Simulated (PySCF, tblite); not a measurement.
# C5H5NO: protonation, part 4 of 4

tblite 0.8.0 and PySCF 2.14.0. Atoms count from 0.

### 31 Single point (C5H6NO+, Oc1ccc[nH+]c1): HF/def2-TZVP

Geometry: PBE0-D3(BJ)/def2-SVP.

Job settings and geometry (Å):

```
{"job": {"kind": "sp", "xc": "HF", "basis": "def2-TZVP", "grid": 2}, "charge": 1, "multiplicity": 1}
O      2.245976     0.656862    -0.287426
C      1.012330     0.228521    -0.093097
C     -0.025611     1.181558    -0.095750
C     -1.339685     0.788239     0.102031
C     -1.631589    -0.554611     0.304417
N     -0.623204    -1.434642     0.302216
C      0.669010    -1.107668     0.115154
H      2.905755    -0.049078    -0.273018
H      0.236402     2.230217    -0.257358
H     -2.149505     1.519534     0.100803
H     -2.637395    -0.944048     0.466548
H      1.395420    -1.922260     0.136626
H     -0.842615    -2.419558     0.451598
```

The program printed:

```text
final grid: 110472 points
cycle   1  E = -321.8863040150  dE =  2.504e+00  |g| = 7.320e-01  |ddm| = 2.917e+00
cycle   2  E = -322.0073299452  dE = -1.210e-01  |g| = 4.078e-01  |ddm| = 1.074e+00
cycle   3  E = -322.0406003664  dE = -3.327e-02  |g| = 9.707e-02  |ddm| = 3.442e-01
cycle   4  E = -322.0431125214  dE = -2.512e-03  |g| = 2.454e-02  |ddm| = 1.009e-01
cycle   5  E = -322.0432928676  dE = -1.803e-04  |g| = 6.444e-03  |ddm| = 3.262e-02
cycle   6  E = -322.0433173303  dE = -2.446e-05  |g| = 3.365e-03  |ddm| = 1.001e-02
cycle   7  E = -322.0433264457  dE = -9.115e-06  |g| = 1.563e-03  |ddm| = 6.137e-03
cycle   8  E = -322.0433298459  dE = -3.400e-06  |g| = 7.838e-04  |ddm| = 3.911e-03
cycle   9  E = -322.0433306721  dE = -8.262e-07  |g| = 2.203e-04  |ddm| = 2.323e-03
cycle  10  E = -322.0433307274  dE = -5.533e-08  |g| = 8.654e-05  |ddm| = 5.888e-04
cycle  11  E = -322.0433307326  dE = -5.115e-09  |g| = 2.936e-05  |ddm| = 1.507e-04
converged SCF energy = -322.0433307326
```

Run time: 8.8 s. Hardware: 1 thread of Arm Neoverse N1, shared host; peak memory 0.65 GiB.

### 32 Single point (C5H6NO+, [OH2+]c1cccnc1): HF/def2-TZVP

Geometry: PBE0-D3(BJ)/def2-SVP.

Job settings and geometry (Å):

```
{"job": {"kind": "sp", "xc": "HF", "basis": "def2-TZVP", "grid": 2}, "charge": 1, "multiplicity": 1}
O      2.299916     0.649255     0.123915
C      0.903994     0.200609     0.072078
C     -0.068262     1.182165     0.046343
C     -1.379803     0.719644    -0.003160
C     -1.603554    -0.661482    -0.023250
N     -0.628848    -1.566712     0.003040
C      0.629553    -1.156955     0.050935
H      2.839020     0.438317    -0.664834
H      0.179760     2.245770     0.063763
H     -2.216183     1.420798    -0.026557
H     -2.625709    -1.051996    -0.062706
H      1.419088    -1.919791     0.072844
H      2.780708     0.433503     0.948331
```

The program printed:

```text
final grid: 110472 points
cycle   1  E = -321.8137734237  dE =  2.398e+00  |g| = 6.527e-01  |ddm| = 2.897e+00
cycle   2  E = -321.9324008889  dE = -1.186e-01  |g| = 3.389e-01  |ddm| = 9.671e-01
cycle   3  E = -321.9577023509  dE = -2.530e-02  |g| = 1.082e-01  |ddm| = 3.228e-01
cycle   4  E = -321.9613715094  dE = -3.669e-03  |g| = 2.945e-02  |ddm| = 1.214e-01
cycle   5  E = -321.9616779145  dE = -3.064e-04  |g| = 8.638e-03  |ddm| = 3.958e-02
cycle   6  E = -321.9617224247  dE = -4.451e-05  |g| = 3.643e-03  |ddm| = 1.479e-02
cycle   7  E = -321.9617324204  dE = -9.996e-06  |g| = 1.603e-03  |ddm| = 8.013e-03
cycle   8  E = -321.9617343710  dE = -1.951e-06  |g| = 6.579e-04  |ddm| = 2.917e-03
cycle   9  E = -321.9617348480  dE = -4.770e-07  |g| = 3.066e-04  |ddm| = 1.411e-03
cycle  10  E = -321.9617349511  dE = -1.030e-07  |g| = 1.456e-04  |ddm| = 6.741e-04
cycle  11  E = -321.9617349748  dE = -2.370e-08  |g| = 4.430e-05  |ddm| = 3.975e-04
cycle  12  E = -321.9617349766  dE = -1.811e-09  |g| = 1.152e-05  |ddm| = 1.539e-04
converged SCF energy = -321.9617349766
```

It took 9.4 s on 1 thread of Arm Neoverse N1, shared host; peak memory 0.66 GiB.

### 33 Protonation: HF/def2-TZVP

This step combines the energies above: geometries from PBE0-D3(BJ)/def2-SVP, zero-point and thermal terms from GFN2-xTB.

Job settings and geometry (Å):

```
{"job": {"kind": "pa", "geom": {"xc": "PBE0", "basis": "def2-SVP", "d3": "d3bj", "grid": 1}, "level": {"xc": "HF", "basis": "def2-TZVP"}}, "charge": 0, "multiplicity": 1}
O      2.263299     0.635147    -0.207146
C      0.988209     0.218828    -0.093651
C     -0.032373     1.168849    -0.016256
C     -1.341972     0.720731     0.104634
C     -1.590015    -0.652794     0.143747
N     -0.620050    -1.558591     0.067427
C      0.631284    -1.135746    -0.048669
H      2.845955    -0.131414    -0.251239
H      0.218671     2.231111    -0.050960
H     -2.168184     1.432312     0.169878
H     -2.613271    -1.031528     0.241211
H      1.416102    -1.903969    -0.111915
```

Output (the driver's rows laid out field by field):

```text
protonation site by site, HF/def2-TZVP // PBE0-D3(BJ)/def2-SVP

row 1
  formula                 C5H6NO
  charge                  1
  multiplicity            1
  smiles                  Oc1ccc[nH+]c1
  kept                    yes
  pieces                  1
  point_group             Cs
  atom                    5
  element                 N
  electronic              976.16
  enthalpy                949.55
  free_energy             917.37
  share_gas               1.0

row 2
  formula                 C5H6NO
  charge                  1
  multiplicity            1
  smiles                  [OH2+]c1cccnc1
  kept                    yes
  pieces                  1
  point_group             Cs
  atom                    0
  element                 O
  electronic              761.94
  enthalpy                742.51
  free_energy             714.46
  share_gas               2.829e-36
```

It took 27 s on 1 thread of Arm Neoverse N1, shared host; peak memory 0.66 GiB.

Energy given off on adding a proton (kJ/mol, gas phase, 298 K for the thermal columns):

```
site         product  electronic  enthalpy  free energy
  N5   Oc1ccc[nH+]c1       976.2     949.5        917.4
  O0  [OH2+]c1cccnc1       761.9     742.5        714.5
```

### 34 Single point (C₅H₅NO): PBE0-D3(BJ)/6-31G*

Geometry: PBE0-D3(BJ)/def2-SVP.

The job, as its differences from that of step 33:

```diff
@@ -1,2 +1,2 @@
-{"job": {"kind": "pa", "geom": {"xc": "PBE0", "basis": "def2-SVP", "d3": "d3bj", "grid": 1}, "level": {"xc": "HF", "basis": "def2-TZVP"}}, "charge": 0, "multiplicity": 1}
+{"job": {"kind": "sp", "xc": "PBE0", "basis": "6-31G*", "d3": "d3bj", "grid": 2}, "charge": 0, "multiplicity": 1}
 O      2.263299     0.635147    -0.207146
```

The program printed:

```text
coarse grid: 10680 points
cycle   1  E = -323.1304340313  dE =  1.313e+00  |g| = 5.753e-01  |ddm| = 3.737e+00
cycle   2  E = -323.0872171024  dE =  4.322e-02  |g| = 7.642e-01  |ddm| = 1.172e+00
cycle   3  E = -323.1978331733  dE = -1.106e-01  |g| = 9.455e-02  |ddm| = 6.510e-01
cycle   4  E = -323.1997524979  dE = -1.919e-03  |g| = 3.025e-02  |ddm| = 1.099e-01
cycle   5  E = -323.1999487788  dE = -1.963e-04  |g| = 1.092e-02  |ddm| = 3.686e-02
cycle   6  E = -323.1999766868  dE = -2.791e-05  |g| = 4.425e-03  |ddm| = 1.591e-02
cycle   7  E = -323.1999815173  dE = -4.830e-06  |g| = 1.040e-03  |ddm| = 4.941e-03
final grid: 105104 points
cycle   8  E = -323.1368259698  dE = -2.450e-05  |g| = 8.080e-03  |ddm| = 2.545e-02
cycle   9  E = -323.1368120636  dE =  1.391e-05  |g| = 1.156e-02  |ddm| = 1.954e-02
cycle  10  E = -323.1368413890  dE = -2.933e-05  |g| = 1.535e-03  |ddm| = 1.147e-02
cycle  11  E = -323.1368419494  dE = -5.604e-07  |g| = 3.612e-04  |ddm| = 1.817e-03
cycle  12  E = -323.1368419790  dE = -2.966e-08  |g| = 1.290e-04  |ddm| = 4.595e-04
cycle  13  E = -323.1368419831  dE = -4.040e-09  |g| = 2.305e-05  |ddm| = 1.396e-04
converged SCF energy = -323.1368419831
```

Run time: 6.6 s. Hardware: 1 thread of Arm Neoverse N1, shared host; peak memory 0.55 GiB.

### 35 Single point (C5H6NO+, Oc1ccc[nH+]c1): PBE0-D3(BJ)/6-31G*

Geometry: PBE0-D3(BJ)/def2-SVP.

Job settings and geometry (Å):

```
{"job": {"kind": "sp", "xc": "PBE0", "basis": "6-31G*", "d3": "d3bj", "grid": 2}, "charge": 1, "multiplicity": 1}
O      2.245976     0.656862    -0.287426
C      1.012330     0.228521    -0.093097
C     -0.025611     1.181558    -0.095750
C     -1.339685     0.788239     0.102031
C     -1.631589    -0.554611     0.304417
N     -0.623204    -1.434642     0.302216
C      0.669010    -1.107668     0.115154
H      2.905755    -0.049078    -0.273018
H      0.236402     2.230217    -0.257358
H     -2.149505     1.519534     0.100803
H     -2.637395    -0.944048     0.466548
H      1.395420    -1.922260     0.136626
H     -0.842615    -2.419558     0.451598
```

The program printed:

```text
coarse grid: 11304 points
cycle   1  E = -323.4943750886  dE =  1.664e+00  |g| = 5.906e-01  |ddm| = 3.752e+00
cycle   2  E = -323.3447071180  dE =  1.497e-01  |g| = 1.018e+00  |ddm| = 1.494e+00
cycle   3  E = -323.5697638107  dE = -2.251e-01  |g| = 9.959e-02  |ddm| = 1.018e+00
cycle   4  E = -323.5715669185  dE = -1.803e-03  |g| = 5.460e-02  |ddm| = 1.267e-01
cycle   5  E = -323.5722618199  dE = -6.949e-04  |g| = 1.306e-02  |ddm| = 5.439e-02
cycle   6  E = -323.5723017216  dE = -3.990e-05  |g| = 4.459e-03  |ddm| = 1.563e-02
cycle   7  E = -323.5723063325  dE = -4.611e-06  |g| = 1.180e-03  |ddm| = 4.543e-03
final grid: 110472 points
cycle   8  E = -323.5080055398  dE = -2.545e-05  |g| = 8.017e-03  |ddm| = 2.301e-02
cycle   9  E = -323.5079924274  dE =  1.311e-05  |g| = 1.142e-02  |ddm| = 1.651e-02
cycle  10  E = -323.5080205473  dE = -2.812e-05  |g| = 1.314e-03  |ddm| = 1.013e-02
cycle  11  E = -323.5080209285  dE = -3.812e-07  |g| = 2.582e-04  |ddm| = 1.438e-03
cycle  12  E = -323.5080209413  dE = -1.277e-08  |g| = 1.362e-04  |ddm| = 3.626e-04
cycle  13  E = -323.5080209464  dE = -5.151e-09  |g| = 2.859e-05  |ddm| = 1.482e-04
converged SCF energy = -323.5080209464
```

It took 7.2 s on 1 thread of Arm Neoverse N1, shared host; peak memory 0.56 GiB.

### 36 Single point (C₅H₆NO+, [OH2+]c1cccnc1): PBE0-D3(BJ)/6-31G*

Geometry: PBE0-D3(BJ)/def2-SVP.

Job settings and geometry (Å):

```
{"job": {"kind": "sp", "xc": "PBE0", "basis": "6-31G*", "d3": "d3bj", "grid": 2}, "charge": 1, "multiplicity": 1}
O      2.299916     0.649255     0.123915
C      0.903994     0.200609     0.072078
C     -0.068262     1.182165     0.046343
C     -1.379803     0.719644    -0.003160
C     -1.603554    -0.661482    -0.023250
N     -0.628848    -1.566712     0.003040
C      0.629553    -1.156955     0.050935
H      2.839020     0.438317    -0.664834
H      0.179760     2.245770     0.063763
H     -2.216183     1.420798    -0.026557
H     -2.625709    -1.051996    -0.062706
H      1.419088    -1.919791     0.072844
H      2.780708     0.433503     0.948331
```

The program printed:

```text
coarse grid: 11304 points
cycle   1  E = -323.4249455645  dE =  1.615e+00  |g| = 4.392e-01  |ddm| = 3.736e+00
cycle   2  E = -323.3695387928  dE =  5.541e-02  |g| = 6.617e-01  |ddm| = 1.410e+00
cycle   3  E = -323.4799897191  dE = -1.105e-01  |g| = 1.212e-01  |ddm| = 8.539e-01
cycle   4  E = -323.4828083182  dE = -2.819e-03  |g| = 5.312e-02  |ddm| = 1.343e-01
cycle   5  E = -323.4834568585  dE = -6.485e-04  |g| = 1.430e-02  |ddm| = 6.337e-02
cycle   6  E = -323.4835066489  dE = -4.979e-05  |g| = 5.721e-03  |ddm| = 1.965e-02
cycle   7  E = -323.4835150235  dE = -8.375e-06  |g| = 1.288e-03  |ddm| = 6.176e-03
final grid: 110472 points
cycle   8  E = -323.4193499536  dE = -3.166e-05  |g| = 6.993e-03  |ddm| = 2.347e-02
cycle   9  E = -323.4193433385  dE =  6.615e-06  |g| = 9.170e-03  |ddm| = 1.599e-02
cycle  10  E = -323.4193618039  dE = -1.847e-05  |g| = 1.457e-03  |ddm| = 8.843e-03
cycle  11  E = -323.4193623096  dE = -5.057e-07  |g| = 3.787e-04  |ddm| = 1.659e-03
cycle  12  E = -323.4193623423  dE = -3.265e-08  |g| = 1.246e-04  |ddm| = 4.475e-04
cycle  13  E = -323.4193623458  dE = -3.565e-09  |g| = 3.150e-05  |ddm| = 1.380e-04
converged SCF energy = -323.4193623458
```

Run time: 7.1 s. Hardware: 1 thread of Arm Neoverse N1, shared host; peak memory 0.56 GiB.

### 37 Protonation: PBE0-D3(BJ)/6-31G*

This step combines the energies above: geometries from PBE0-D3(BJ)/def2-SVP, zero-point and thermal terms from GFN2-xTB.

Job settings and geometry (Å):

```
{"job": {"kind": "pa", "geom": {"xc": "PBE0", "basis": "def2-SVP", "d3": "d3bj", "grid": 1}, "level": {"xc": "PBE0", "basis": "6-31G*", "d3": "d3bj"}}, "charge": 0, "multiplicity": 1}
O      2.263299     0.635147    -0.207146
C      0.988209     0.218828    -0.093651
C     -0.032373     1.168849    -0.016256
C     -1.341972     0.720731     0.104634
C     -1.590015    -0.652794     0.143747
N     -0.620050    -1.558591     0.067427
C      0.631284    -1.135746    -0.048669
H      2.845955    -0.131414    -0.251239
H      0.218671     2.231111    -0.050960
H     -2.168184     1.432312     0.169878
H     -2.613271    -1.031528     0.241211
H      1.416102    -1.903969    -0.111915
```

Output (the driver's rows laid out field by field):

```text
protonation site by site, PBE0-D3(BJ)/6-31G* // PBE0-D3(BJ)/def2-SVP

row 1
  formula                 C5H6NO
  charge                  1
  multiplicity            1
  smiles                  Oc1ccc[nH+]c1
  kept                    yes
  pieces                  1
  point_group             Cs
  atom                    5
  element                 N
  electronic              974.53
  enthalpy                947.91
  free_energy             915.74
  share_gas               1.0

row 2
  formula                 C5H6NO
  charge                  1
  multiplicity            1
  smiles                  [OH2+]c1cccnc1
  kept                    yes
  pieces                  1
  point_group             Cs
  atom                    0
  element                 O
  electronic              741.76
  enthalpy                722.33
  free_energy             694.28
  share_gas               1.592e-39
```

Run time: 21 s. Hardware: 1 thread of Arm Neoverse N1, shared host; peak memory 0.56 GiB.

Energy given off on adding a proton (kJ/mol, gas phase, 298 K for the thermal columns):

```csv
site,product,electronic,enthalpy,free energy
N5,Oc1ccc[nH+]c1,974.5,947.9,915.7
O0,[OH2+]c1cccnc1,741.8,722.3,694.3
```

### 38 What came out

What follows sums up all 4 parts.

```
                                           quantity                  value
          strongest single infrared mode (GFN2-xTB)  1424 cm⁻¹, 160 km/mol
                       zero-point energy (GFN2-xTB)          56.1 kcal/mol
                                        point group                     Cs
               rotational constants (main isotopes)   5.85, 2.70, 1.85 GHz
  proton affinity (−ΔH), N5 (PBE0-D3(BJ)/def2-TZVP)           943.9 kJ/mol
  proton affinity (−ΔH), O0 (PBE0-D3(BJ)/def2-TZVP)           723.9 kJ/mol
      proton affinity (−ΔH), N5 (LC-wPBE/def2-TZVP)           943.4 kJ/mol
      proton affinity (−ΔH), O0 (LC-wPBE/def2-TZVP)           725.8 kJ/mol
proton affinity (−ΔH), N5 (PBE0-D3(BJ)/ma-def2-SVP)           938.1 kJ/mol
proton affinity (−ΔH), O0 (PBE0-D3(BJ)/ma-def2-SVP)           712.9 kJ/mol
  proton affinity (−ΔH), N5 (PBE0-D3(BJ)/6-311+G**)           938.6 kJ/mol
  proton affinity (−ΔH), O0 (PBE0-D3(BJ)/6-311+G**)           722.3 kJ/mol
           proton affinity (−ΔH), N5 (HF/def2-TZVP)           949.5 kJ/mol
           proton affinity (−ΔH), O0 (HF/def2-TZVP)           742.5 kJ/mol
     proton affinity (−ΔH), N5 (PBE0-D3(BJ)/6-31G*)           947.9 kJ/mol
     proton affinity (−ΔH), O0 (PBE0-D3(BJ)/6-31G*)           722.3 kJ/mol
```

What this shows: No mode is imaginary among the 30: a minimum at this level. The strongest single mode, at 1424 cm⁻¹, is spread over many atoms; the largest shares are those of C1, N5. GFN2-xTB is a fitted tight-binding method: band positions and strengths are rough. Its intensities can rank the bands wrongly. Over 2 steps the energy fell by 0.030 eV; of the close pairs, C6–H11 changed most, 1.085 to 1.100 Å (PBE0/def2-SVP). No frequency check was run at this level, so the end point may be a saddle. At PBE0-D3(BJ)/def2-TZVP the proton affinity (−ΔH) runs from 723.9 kJ/mol (O0) to 943.9 kJ/mol (N5). At LC-wPBE/def2-TZVP the proton affinity (−ΔH) runs from 725.8 kJ/mol (O0) to 943.4 kJ/mol (N5). At PBE0-D3(BJ)/ma-def2-SVP the proton affinity (−ΔH) runs from 712.9 kJ/mol (O0) to 938.1 kJ/mol (N5). At PBE0-D3(BJ)/6-311+G** the proton affinity (−ΔH) runs from 722.3 kJ/mol (O0) to 938.6 kJ/mol (N5). At HF/def2-TZVP the proton affinity (−ΔH) runs from 742.5 kJ/mol (O0) to 949.5 kJ/mol (N5). At PBE0-D3(BJ)/6-31G* the proton affinity (−ΔH) runs from 722.3 kJ/mol (O0) to 947.9 kJ/mol (N5).
